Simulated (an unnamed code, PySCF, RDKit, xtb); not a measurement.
**C2H8BSe+: a search for the lowest isomer**

Given the formula C2H8BSe+ (charge +1) and nothing else, which arrangement of the atoms is the most stable in the gas at 298.15 K, and what are its properties?

Plan: many cheap relaxations first (GFN2-xTB), then density-functional screening, relaxation at r2SCAN-D4/def2-SVP, vibrations and a final energy. The numbers are computed, not measured.

4 further runs of the same task are left out: 4 set aside as unsound or not needed.

### Step 1. Candidates

All bonding patterns within simple valence rules are listed by program: one Lewis structure each, at most two rings and one unusual centre or charged pair. O–O, O–halogen and N–halogen bonds and N–N–N chains are not drawn. That gives 24 candidates.

c011 C[CH+][BH2-][SeH2+]; c072 BC[SeH+]C; c122 B[C@H](C)[SeH2+]; c127 [BH3-][Se@+]([CH2+])C; c254 CBC[SeH2+]; c330 [BH3-][CH+]C[SeH2+]; c449 B[Se@H]([CH2+])C; c475 [BH3-][C+](C)[SeH2+]; c500 [BH3-][CH+][SeH+]C; c513 CB[SeH+]C; c538 BCC[SeH2+]; c571 [CH2+][B@H-](C)[SeH2+]; c575 [CH2+][SeH+][BH2-]C; c585 B[Se+](C)C; c607 [BH3-][SeH+]C[CH2+]; c665 [BH+][SeH](C)C; c666 CCB[SeH2+]; c718 [CH2+][BH2-]C[SeH2+]; c773 C[BH2-][CH+][SeH2+]; c781 [BH3-][SeH+][CH+]C; c792 B[SeH+]CC; c881 [CH2+]C[BH2-][SeH2+]; c955 [CH2+][BH2-][SeH+]C; c989 CB(C)[SeH2+].

Candidates are built by distance geometry, with a force field where one applies, in up to four conformers (letters a to d).

### Step 2. Cheap relaxation of all starts

All 59 starts are relaxed the same way. One of them, c571a (enumerated, embedded by distance geometry and UFF), in full:

The input, start.xyz:

```xyz
12
c571a
C     -1.002131    -1.980988     0.672286
C     -0.849000    -0.276732    -1.284685
B     -1.351174    -0.504492     0.217432
Se    -0.470034     0.828057     1.501401
H     -0.523215    -2.645952     0.002924
H     -1.314414    -2.351641     1.674068
H     -2.516904    -0.348124     0.295015
H     -1.090234     0.795502    -1.582506
H      0.252987    -0.422133    -1.334230
H     -1.366629    -0.959794    -1.980339
H      0.841009    -0.003744     1.526532
H     -0.997651     0.084504     2.720124
```

Run with:

```console
$ xtb start.xyz --gfn 2 --opt --chrg 1
```

Output (excerpt; [...] marks lines left out):

```text
* xtb version 6.7.1
[...]
          :  # basis functions                  30          :
[...]
          :  # electrons                        24          :
[...]
          :  Hamiltonian                  GFN2-xTB          :
[...]
          :  net charge                          1          :
          :  unpaired electrons                  0          :
[...]
   *** convergence criteria satisfied after 15 iterations ***
[...]
   *** GEOMETRY OPTIMIZATION CONVERGED AFTER 66 ITERATIONS ***
[...]
   *** convergence criteria satisfied after 3 iterations ***
[...]
         ::                     SUMMARY                     ::
         :::::::::::::::::::::::::::::::::::::::::::::::::::::
         :: total energy             -12.304102744400 Eh    ::
         :: gradient norm              0.000754417328 Eh/a0 ::
         :: HOMO-LUMO gap              4.127466440379 eV    ::
         ::.................................................::
         :: SCC energy               -12.450072967269 Eh    ::
         :: -> isotropic ES            0.113999327415 Eh    ::
         :: -> anisotropic ES         -0.006580641004 Eh    ::
         :: -> anisotropic XC          0.005327610633 Eh    ::
         :: -> dispersion             -0.005266024502 Eh    ::
         :: repulsion energy           0.145970222869 Eh    ::
         :: add. restraining           0.000000000000 Eh    ::
         :: total charge               1.000000000000 e     ::
         :::::::::::::::::::::::::::::::::::::::::::::::::::::
[...]
        12        2.0000           -0.5977279             -16.2650 (HOMO)
        13                         -0.4460463             -12.1375 (LUMO)
[...]
          | TOTAL ENERGY              -12.304102744400 Eh   |
          | GRADIENT NORM               0.000754417328 Eh/α |
          | HOMO-LUMO GAP               4.127466440379 eV   |
           -------------------------------------------------
[...]
```

### Step 3. The minima found

59 of the 59 relaxations converged; 21 ended on a minimum already found. 38 distinct structures remain, the lowest 22 here:

```
label  start               SMILES after     spin  energy (kcal/mol)           note
c955c  drawn                  CB[SeH+]C  singlet                0.0  bonds changed
c955b  drawn                  CB[SeH+]C  singlet                0.3  bonds changed
c571a  drawn               CB(C)[SeH2+]  singlet                2.1  bonds changed
c585a  drawn                 B[Se+](C)C  singlet                2.5               
c792c  drawn                  B[SeH+]CC  singlet                3.0               
c989a  drawn               CB(C)[SeH2+]  singlet                3.5               
c792a  drawn                  B[SeH+]CC  singlet                3.5               
c792b  drawn                  B[SeH+]CC  singlet                3.9               
c607d  drawn                  B[SeH+]CC  singlet                5.0  bonds changed
c011d  drawn                 CCB[SeH2+]  singlet                5.5  bonds changed
c781b  drawn                  B[SeH+]CC  singlet                5.7  bonds changed
c781a  drawn                  B[SeH+]CC  singlet                6.2  bonds changed
c666b  drawn                 CCB[SeH2+]  singlet                8.4               
c072c  drawn                  BC[SeH+]C  singlet               10.9               
c072a  drawn                  BC[SeH+]C  singlet               11.6               
c072b  drawn                  BC[SeH+]C  singlet               11.8               
c254b  drawn                 CBC[SeH2+]  singlet               15.1               
c718d  drawn                 CBC[SeH2+]  singlet               15.3  bonds changed
c254d  drawn                 CBC[SeH2+]  singlet               15.9               
c881a  drawn  [SeH2][BH2]1[CH2][CH2]1 ‡  singlet               16.0  bonds changed
c254a  drawn                 CBC[SeH2+]  singlet               16.8               
c330c  drawn                 BCC[SeH2+]  singlet               17.8  bonds changed
```

‡ marks the bonded skeleton alone, with all bonds drawn single: no Lewis structure was assigned that passes a check against the bond lengths.

### Step 4. Second filter: single points

A choice of the minima (the low ones first, few conformers of a pattern, up to a cap) and the lowest that fell apart get a single point at r2SCAN-D4/def2-SVP on the tight-binding geometry, and one at HF/STO-3G for comparison. The lowest singlets are also tried as triplets at the same geometry (label ending in t). Within 30 kcal/mol but not screened, among others: c792b, c607d, c781b, c781a, c072b, c254d, c254a, c330d, c330a, c330b and 1 more. The first, c955c:

The input, input.yaml:

```yaml
crystal:
  periodic: [false, false, false]
  atoms:
    - {symbol: C, position_ang: [-1.510659, -2.229339, -0.558006]}
    - {symbol: C, position_ang: [0.934764, 1.008850, 1.160844]}
    - {symbol: B, position_ang: [-0.238096, -1.408204, -0.321431]}
    - {symbol: Se, position_ang: [0.235592, -0.777840, 1.522642]}
    - {symbol: H, position_ang: [-2.165721, -2.381336, 0.297718]}
    - {symbol: H, position_ang: [-2.107363, -1.810686, -1.373002]}
    - {symbol: H, position_ang: [-1.244317, -3.217288, -0.948716]}
    - {symbol: H, position_ang: [0.541590, -1.146709, -1.147747]}
    - {symbol: H, position_ang: [-1.097676, -0.379824, 1.955056]}
    - {symbol: H, position_ang: [0.982461, 1.561686, 2.097507]}
    - {symbol: H, position_ang: [0.306567, 1.527187, 0.440747]}
    - {symbol: H, position_ang: [1.942036, 0.891511, 0.763275]}
basis:
  gaussian:
    orbitals: def2-SVP
scf:
  lower_state_search: "off"
hamiltonian:
  xc: {name: r2SCAN}
  dispersion: d4
magnetization:
  spin_polarized: false
total_charge: 1
```

Run with:

```console
$ dft run input.yaml --threads 2 --pin off --max-ram 4350MiB --events-out events.jsonl --progress --plain --runs-dir runs
```

Output (excerpt; [...] marks lines left out):

```text
Warning: RAYON_NUM_THREADS=2 ignored (pool sized by the plan → 2); use --threads N
Functional definition: r2SCAN
  name "r2SCAN"
[...]
1280 factors; their error is unknown
[...]
mean field -68210.87866165 eV, -2506.7035558213 hartree, gradient 2.2e-6 eV, S^2 0.000000; 0 other end points of the search recorded, 0 dependent functions left out
reference -68210.87867168 eV, -2506.7035561901 hartree; 29, 29 occupied and 85, 85 virtual orbitals, 1280 factors
Total energy: -68210.92631905 eV, -2506.7053071988 hartree
Checks for a lower state left out: stability, starts, cluster_reference, orbital_swaps, neighbouring_geometries, increment
```

Wall time 3.9 s (2 threads of Intel Xeon at 2.50GHz (Skylake/Cascade Lake), shared host).

Relative energies in kcal/mol, each column from its lowest structure that stays in one piece:

```
 label                     SMILES     spin  GFN2-xTB  HF/STO-3G  r2SCAN-D4/def2-SVP
 c571a               CB(C)[SeH2+]  singlet       2.1        0.0                 0.0
 c989a               CB(C)[SeH2+]  singlet       3.5        3.5                 2.9
 c955c                  CB[SeH+]C  singlet       0.0        1.4                11.5
 c955b                  CB[SeH+]C  singlet       0.3        1.9                11.8
 c011d                 CCB[SeH2+]  singlet       5.5       17.2                21.0
 c666b                 CCB[SeH2+]  singlet       8.4       17.0                22.2
 c254b                 CBC[SeH2+]  singlet      15.1       23.6                25.8
 c718d                 CBC[SeH2+]  singlet      15.3       24.0                26.1
 c792c                  B[SeH+]CC  singlet       3.0       14.6                29.5
 c585a                 B[Se+](C)C  singlet       2.5        9.2                29.6
 c792a                  B[SeH+]CC  singlet       3.5       14.6                29.6
 c881a  [SeH2][BH2]1[CH2][CH2]1 ‡  singlet      16.0       49.8                31.8
 c072a                  BC[SeH+]C  singlet      11.6       20.5                33.5
 c072c                  BC[SeH+]C  singlet      10.9       21.1                33.8
 c122a           B[C@H](C)[SeH2+]  singlet      18.4       34.7                42.0
 c330c                 BCC[SeH2+]  singlet      17.8       37.3                42.0
 c607c    [BH3][SeH].[CH2][CH2] ‡  singlet      46.1      132.8                78.6
c955ct                  CB[SeH+]C  triplet         –          –               122.2
c571at               CB(C)[SeH2+]  triplet         –          –               123.8
```

‡ marks the bonded skeleton alone, with all bonds drawn single: no Lewis structure was assigned that passes a check against the bond lengths.

Measured from c571a, GFN2-xTB misplaces c585a by 29 kcal/mol against r2SCAN-D4/def2-SVP, so minima dropped on its energies alone could hide the lowest isomer.

### Step 5. Refinement at r2SCAN-D4/def2-SVP

4 candidates are relaxed at r2SCAN-D4/def2-SVP (chosen among the lowest in one piece). The first, c571a:

The input, input.yaml:

```yaml
crystal:
  periodic: [false, false, false]
  atoms:
    - {symbol: C, position_ang: [-1.995407, -1.693186, 0.490368]}
    - {symbol: C, position_ang: [-0.187874, -0.383390, -1.172871]}
    - {symbol: B, position_ang: [-0.979862, -0.590834, 0.132221]}
    - {symbol: Se, position_ang: [-0.686209, 0.869362, 1.600266]}
    - {symbol: H, position_ang: [-2.014851, -2.516817, -0.219290]}
    - {symbol: H, position_ang: [-1.867495, -2.116902, 1.488234]}
    - {symbol: H, position_ang: [-3.006416, -1.272073, 0.494903]}
    - {symbol: H, position_ang: [0.115755, 0.644354, -1.373742]}
    - {symbol: H, position_ang: [0.735489, -0.970589, -1.133610]}
    - {symbol: H, position_ang: [-0.710733, -0.760876, -2.051192]}
    - {symbol: H, position_ang: [0.746976, 1.016497, 1.428689]}
    - {symbol: H, position_ang: [-0.536765, -0.011083, 2.744047]}
basis:
  gaussian:
    orbitals: def2-SVP
total_charge: 1
hamiltonian:
  xc: {name: r2SCAN}
  dispersion: d4
scf:
  lower_state_search: off
relax:
  f_tol: 0.003
```

Run with:

```console
$ dft run input.yaml --threads 2 --pin off --max-ram 4350MiB --events-out events.jsonl --progress --plain --runs-dir runs
```

Output (excerpt; [...] marks lines left out):

```text
Warning: RAYON_NUM_THREADS=2 ignored (pool sized by the plan → 2); use --threads N
[...]
Functional definition: r2SCAN
  name "r2SCAN"
[...]
1280 factors; their error is unknown
[...]
mean field -68211.37434066 eV, -2506.7217716889 hartree, gradient 7.0e-6 eV, S^2 0.000000; 0 other end points of the search recorded, 0 dependent functions left out
[...]
reference -68211.37435031 eV, -2506.7217720439 hartree; 29, 29 occupied and 85, 85 virtual orbitals, 1280 factors
[...]
Atom 8 at     0.744789    -0.878374    -1.087230 Å, force    -0.000075     0.000924    -0.000400 eV/Å
Atom 9 at    -0.739118    -0.803452    -2.037540 Å, force     0.000241     0.000566    -0.000189 eV/Å
Atom 10 at     0.798345     1.067792     1.390316 Å, force     0.000267    -0.001701     0.000525 eV/Å
Atom 11 at    -0.339722    -0.133420     2.766840 Å, force     0.001392     0.001150     0.000164 eV/Å
Dipole moment:     0.194117    -0.225029    -0.035238 e Å
Checks for a lower state left out: stability, starts, cluster_reference, orbital_swaps, neighbouring_geometries, increment
```

Run time: 73 s. Hardware: 2 threads of Intel Xeon at 2.50GHz (Skylake/Cascade Lake), shared host.

Energy change by step (eV): 0.0000, -0.0569, -0.0639, -0.0655, -0.0668, -0.0669, -0.0687, -0.0691, -0.0686, -0.0693, -0.0685, -0.0681, -0.0695, -0.0697, -0.0697, -0.0698, -0.0698, -0.0698.

After the run. Bond lengths: C1–B3 1.533 Å, C2–B3 1.534 Å, B3–Se4 2.137 Å, C1–H5 1.103 Å, C1–H6 1.099 Å, C1–H7 1.112 Å, C2–H8 1.100 Å, C2–H9 1.111 Å, C2–H10 1.102 Å, Se4–H11 1.475 Å, Se4–H12 1.475 Å. Some angles: C1–B3–C2 132.2°, C1–B3–Se4 113.8°, C2–B3–Se4 113.9°, B3–C1–H5 110.6°, B3–C1–H6 118.4°, B3–C1–H7 105.3°, B3–C2–H8 117.0°, B3–C2–H9 106.2°, B3–C2–H10 111.2°, B3–Se4–H11 98.3°.

### Step 6. After refinement

```csv
label,spin,r2SCAN-D4/def2-SVP (kcal/mol),"r2SCAN-D4/def2-SVP, relaxed (kcal/mol)",time,note
c571a,singlet,0.0,0.0,73 s,
c989a,singlet,2.9,0.0,1.8 min,same minimum as c571a
c955c,singlet,11.5,11.4,56 s,
c955b,singlet,11.8,11.6,76 s,
```

c571a: Bond lengths: C1–B3 1.533 Å, C2–B3 1.534 Å, B3–Se4 2.137 Å, C1–H5 1.103 Å, C1–H6 1.099 Å, C1–H7 1.112 Å, C2–H8 1.100 Å, C2–H9 1.111 Å, C2–H10 1.102 Å, Se4–H11 1.475 Å, Se4–H12 1.475 Å. Some angles: C1–B3–C2 132.2°, C1–B3–Se4 113.8°, C2–B3–Se4 113.9°, B3–C1–H5 110.6°, B3–C1–H6 118.4°, B3–C1–H7 105.3°, B3–C2–H8 117.0°, B3–C2–H9 106.2°, B3–C2–H10 111.2°, B3–Se4–H11 98.3°.

c989a: Bond lengths: C1–B3 1.533 Å, C2–B3 1.534 Å, B3–Se4 2.137 Å, C1–H5 1.112 Å, C1–H6 1.103 Å, C1–H7 1.099 Å, C2–H8 1.102 Å, C2–H9 1.111 Å, C2–H10 1.100 Å, Se4–H11 1.475 Å, Se4–H12 1.475 Å. Some angles: C1–B3–C2 132.2°, C1–B3–Se4 113.8°, C2–B3–Se4 113.8°, B3–C1–H5 105.3°, B3–C1–H6 110.6°, B3–C1–H7 118.4°, B3–C2–H8 111.2°, B3–C2–H9 106.2°, B3–C2–H10 116.9°, B3–Se4–H11 98.3°.

c955c: Bond lengths: C1–B3 1.525 Å, C2–Se4 1.958 Å, B3–Se4 2.050 Å, C1–H5 1.098 Å, C1–H6 1.109 Å, C1–H7 1.109 Å, B3–H8 1.200 Å, Se4–H9 1.476 Å, C2–H10 1.097 Å, C2–H11 1.096 Å, C2–H12 1.098 Å. Some angles: C1–B3–Se4 120.7°, C2–Se4–B3 102.4°, C1–B3–H8 128.5°, Se4–B3–H8 110.6°, B3–C1–H5 118.9°, B3–C1–H6 107.8°, B3–C1–H7 107.4°, C2–Se4–H9 99.3°, B3–Se4–H9 98.1°, Se4–C2–H10 106.7°.

c955b: Bond lengths: C1–B3 1.525 Å, C2–Se4 1.956 Å, B3–Se4 2.052 Å, C1–H5 1.097 Å, C1–H6 1.107 Å, C1–H7 1.111 Å, B3–H8 1.199 Å, Se4–H9 1.476 Å, C2–H10 1.098 Å, C2–H11 1.098 Å, C2–H12 1.096 Å. Some angles: C1–B3–Se4 121.1°, C2–Se4–B3 104.2°, C1–B3–H8 128.4°, Se4–B3–H8 110.3°, B3–C1–H5 119.2°, B3–C1–H6 109.0°, B3–C1–H7 106.0°, C2–Se4–H9 99.1°, B3–Se4–H9 96.7°, Se4–C2–H10 106.5°.

### Step 7. Harmonic analysis of the finalists

The lowest few in one piece go on as finalists. Harmonic vibrations at r2SCAN-D4/def2-SVP test each finalist and give the zero-point energy and the thermal terms. The first, c571a:

The input, input.yaml:

```yaml
crystal:
  periodic: [false, false, false]
  atoms:
    - symbol: C
      position_ang: [-2.019820, -1.697907, 0.511086]
    - symbol: C
      position_ang: [-0.228404, -0.348948, -1.173381]
    - symbol: B
      position_ang: [-0.986152, -0.631224, 0.130705]
    - symbol: Se
      position_ang: [-0.626902, 0.808463, 1.668595]
    - symbol: H
      position_ang: [-1.851661, -2.624155, -0.063515]
    - symbol: H
      position_ang: [-2.154639, -1.939659, 1.574267]
    - symbol: H
      position_ang: [-2.993480, -1.306935, 0.142860]
    - symbol: H
      position_ang: [0.009372, 0.702282, -1.394976]
    - symbol: H
      position_ang: [0.744789, -0.878374, -1.087230]
    - symbol: H
      position_ang: [-0.739118, -0.803452, -2.037540]
    - symbol: H
      position_ang: [0.798345, 1.067792, 1.390316]
    - symbol: H
      position_ang: [-0.339722, -0.133420, 2.766840]
basis:
  gaussian: {orbitals: def2-SVP}
total_charge: 1
phonons: {}
scf: {lower_state_search: off}
hamiltonian: {xc: {name: r2SCAN}, dispersion: d4}
```

Run with:

```console
$ dft run input.yaml --threads 2 --pin off --max-ram 4350MiB --events-out events.jsonl --progress --plain --runs-dir runs
```

Output (excerpt; [...] marks lines left out):

```text
Warning: RAYON_NUM_THREADS=2 ignored (pool sized by the plan → 2); use --threads N
Functional definition: r2SCAN
  name "r2SCAN"
[...]
1280 factors; their error is unknown
[...]
mean field -68211.44426618 eV, -2506.7243414047 hartree, gradient 8.5e-6 eV, S^2 0.000000; 0 other end points of the search recorded, 0 dependent functions left out
[...]
reference -68211.44427583 eV, -2506.7243417592 hartree; 29, 29 occupied and 85, 85 virtual orbitals, 1280 factors
[...]
Atom 11 at    -0.339722    -0.133420     2.766840 Å, force     0.001374     0.001167     0.000195 eV/Å
Dipole moment:     0.194116    -0.225028    -0.035237 e Å
Vibrations: 73.90 113.93 131.53 222.77 238.23 314.43 380.93 534.46 615.63 635.44 812.93 821.53 856.60 994.83 1058.95 1213.57 1296.79 1357.20 1382.68 1385.25 1422.17 1432.91 2415.24 2434.19 2997.80 3002.83 3098.43 3101.10 3156.50 3165.13 cm⁻¹, zero-point energy 2.521090 eV
Checks for a lower state left out: stability, starts, cluster_reference, orbital_swaps, neighbouring_geometries, increment
```

It took 4.1 min on 2 threads of Intel Xeon at 2.50GHz (Skylake/Cascade Lake), shared host.

### Step 8. Thermal terms of the finalists

At 298.15 K and 1 atm, ideal gas, rigid rotor and harmonic oscillator:

| label | SMILES | spin | point group | lowest mode (cm⁻¹) | zero-point (kcal/mol) | G − E (kcal/mol) |
| --- | --- | --- | --- | --- | --- | --- |
| c571a | CB(C)[SeH2+] | singlet | C1 | 74 | 58.1 | 37.6 |
| c955c | CB[SeH+]C | singlet | C1 | 51 | 59.3 | 38.6 |
| c955b | CB[SeH+]C | singlet | C1 | 64 | 59.4 | 38.8 |

Chiral structures get −RT ln 2 for their mirror image.

### Step 9. The final energy

Each finalist gets a single point at CCSD(T)/def2-SVP + MP2/def2-TZVPP - MP2/def2-SVP.

c571a, CCSD(T)/def2-SVP:

The input, input.yaml:

```yaml
crystal:
  periodic: [false, false, false]
  atoms:
    - {symbol: C, position_ang: [-2.019820, -1.697907, 0.511086]}
    - {symbol: C, position_ang: [-0.228404, -0.348948, -1.173381]}
    - {symbol: B, position_ang: [-0.986152, -0.631224, 0.130705]}
    - {symbol: Se, position_ang: [-0.626902, 0.808463, 1.668595]}
    - {symbol: H, position_ang: [-1.851661, -2.624155, -0.063515]}
    - {symbol: H, position_ang: [-2.154639, -1.939659, 1.574267]}
    - {symbol: H, position_ang: [-2.993480, -1.306935, 0.142860]}
    - {symbol: H, position_ang: [0.009372, 0.702282, -1.394976]}
    - {symbol: H, position_ang: [0.744789, -0.878374, -1.087230]}
    - {symbol: H, position_ang: [-0.739118, -0.803452, -2.037540]}
    - {symbol: H, position_ang: [0.798345, 1.067792, 1.390316]}
    - {symbol: H, position_ang: [-0.339722, -0.133420, 2.766840]}
basis:
  gaussian:
    orbitals: def2-SVP
total_charge: 1
correlation:
  method: ccsd_t
  frozen_orbitals: {H: 0, Se: 9, C: 1, B: 1}
```

Run with:

```console
$ dft run input.yaml --threads 2 --pin off --max-ram 4350MiB --events-out events.jsonl --progress --plain --runs-dir runs
```

Output (excerpt; [...] marks lines left out):

```text
Warning: RAYON_NUM_THREADS=2 ignored (pool sized by the plan → 2); use --threads N
Functional definition: HF
  name "HF"
[...]
1160 factors; integrals over basis functions are off by at most 1.5e-3 eV
[...]
mean field -68145.74865243 eV, -2504.3100721295 hartree, gradient 2.1e-6 eV, S^2 0.000000; 0 other end points of the search recorded, 0 dependent functions left out
12 core orbitals not correlated: weight in the atoms' cores, before any rotation towards them, 1.000 or more for the frozen orbitals, at most 0.000 for the correlated occupied ones
reference -68145.74865243 eV, -2504.3100721295 hartree; 17, 17 occupied and 85, 85 virtual orbitals, 1160 factors
second order -16.64416025 eV of doubles, -0.00000000 eV of singles
cycle   1  -17.49444177 eV  change   -8.5e-1 eV  update   8.6e-2
[...]
cycle   8  -18.03109825 eV  change   -2.5e-5 eV  update   3.4e-5
perturbative correction -0.51221659 eV, -0.0188236124 hartree
Total energy: -68164.29196728 eV, -2504.9915263808 hartree
```

Wall time 26 s (2 threads of Intel Xeon at 2.50GHz (Skylake/Cascade Lake), shared host); peak memory 0.6 GiB.

### Step 10. c571a at MP2/def2-TZVPP

input.yaml, as its differences from that of step 9:

```diff
@@ -16,7 +16,4 @@
 basis:
-  gaussian:
-    orbitals: def2-SVP
+  gaussian: {orbitals: def2-TZVPP}
 total_charge: 1
-correlation:
-  method: ccsd_t
-  frozen_orbitals: {H: 0, Se: 9, C: 1, B: 1}
+correlation: {method: mp2, frozen_orbitals: {H: 0, Se: 9, C: 1, B: 1}}
```

Run with:

```console
$ dft run input.yaml --threads 2 --pin off --max-ram 4350MiB --events-out events.jsonl --progress --plain --runs-dir runs
```

Output (excerpt; [...] marks lines left out):

```text
Warning: RAYON_NUM_THREADS=2 ignored (pool sized by the plan → 2); use --threads N
Functional definition: HF
  name "HF"
[...]
1492 factors; integrals over basis functions are off by at most 1.2e-3 eV
[...]
mean field -68156.92758038 eV, -2504.7208901542 hartree, gradient 1.9e-6 eV, S^2 0.000000; 0 other end points of the search recorded, 0 dependent functions left out
12 core orbitals not correlated: weight in the atoms' cores, before any rotation towards them, 1.000 or more for the frozen orbitals, at most 0.000 for the correlated occupied ones
reference -68156.92758038 eV, -2504.7208901542 hartree; 17, 17 occupied and 224, 224 virtual orbitals, 1492 factors
second order -19.81799090 eV of doubles, -0.00000000 eV of singles
Total energy: -68176.74557128 eV, -2505.4491878868 hartree
```

Run time: 16 s. Hardware: 2 threads of Intel Xeon at 2.50GHz (Skylake/Cascade Lake), shared host; peak memory 0.64 GiB.

(Continued in part 2 of 2.)
